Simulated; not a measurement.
# MgS3: the cost of one run

Method: DFT PBE, scalar-relativistic, plane waves, PAW.

### Step 1. The starting structure

The structure is monoclinic, space group P2/m (No. 10). The conventional cell has a = 2.823 Å, b = 5.136 Å, c = 5.989 Å, α = 90.00°, β = 91.08°, γ = 90.00°. Mg (site symmetry 2/m) has 2 S at 2.57 Å and 2 Mg at 2.82 Å as nearest neighbours. S (site symmetry 2/m) is surrounded by 2 S at 1.86 Å and 2 Mg at 2.57 Å. Around S (site symmetry m) lie 1 S at 1.86 Å.

Structure file:

```cif
data_structure
_symmetry_space_group_name_H-M 'P2/m'
_symmetry_Int_Tables_number 10
_cell_length_a 2.8226
_cell_length_b 5.1358
_cell_length_c 5.9890
_cell_angle_alpha 90.000
_cell_angle_beta 91.084
_cell_angle_gamma 90.000
_cell_volume 86.81
loop_
_atom_site_label
_atom_site_type_symbol
_atom_site_symmetry_multiplicity
_atom_site_Wyckoff_symbol
_atom_site_fract_x
_atom_site_fract_y
_atom_site_fract_z
_atom_site_occupancy
Mg1 Mg 1 h 0.50000 0.50000 0.50000 1
S1 S 1 g 0.50000 0.00000 0.50000 1
S2 S 2 m 0.50717 0.00000 0.18958 1
```

A structure generator made this guess: random cell by space group and Wyckoff sites (P2/m, No. 10). The dimensions are guesses.

### Step 2. Probe: one point on a coarse mesh

File input.yaml:

```yaml
crystal:
  lattice:
    - [2.82263336, 0.0, 0.0]
    - [0.0, 5.13584807, 0.0]
    - [-0.11326787, 0.0, 5.98795146]
  atoms:
    - { symbol: Mg, position: [0.5, 0.5, 0.5] }
    - { symbol: S, position: [0.5, 0.0, 0.5] }
    - { symbol: S, position: [0.50716691, 0.0, 0.18957951] }
    - { symbol: S, position: [0.49283309, 0.0, 0.81042049] }
basis:
  ecutwfc: 420
kpoints:
  mp_grid: { grid: [6, 4, 4] }
hamiltonian:
  xc: pbe
scf:
  occupations: { method: gaussian, width: 0.1 }
  lower_state_search: "off"
output:
  forces: true
  stress: true
  eigenvalues: true
```

Launch:

```bash
$ dft run input.yaml --threads 1 --pin off --max-ram 2560MiB --backend cpu --events-out ev --progress --plain --runs-dir out
```

Q: Estimate wall time and peak memory on 1 thread of Intel Xeon Platinum 8488C (Sapphire Rapids), shared host.

About 3.7 s, with a peak of 0.4 GiB.
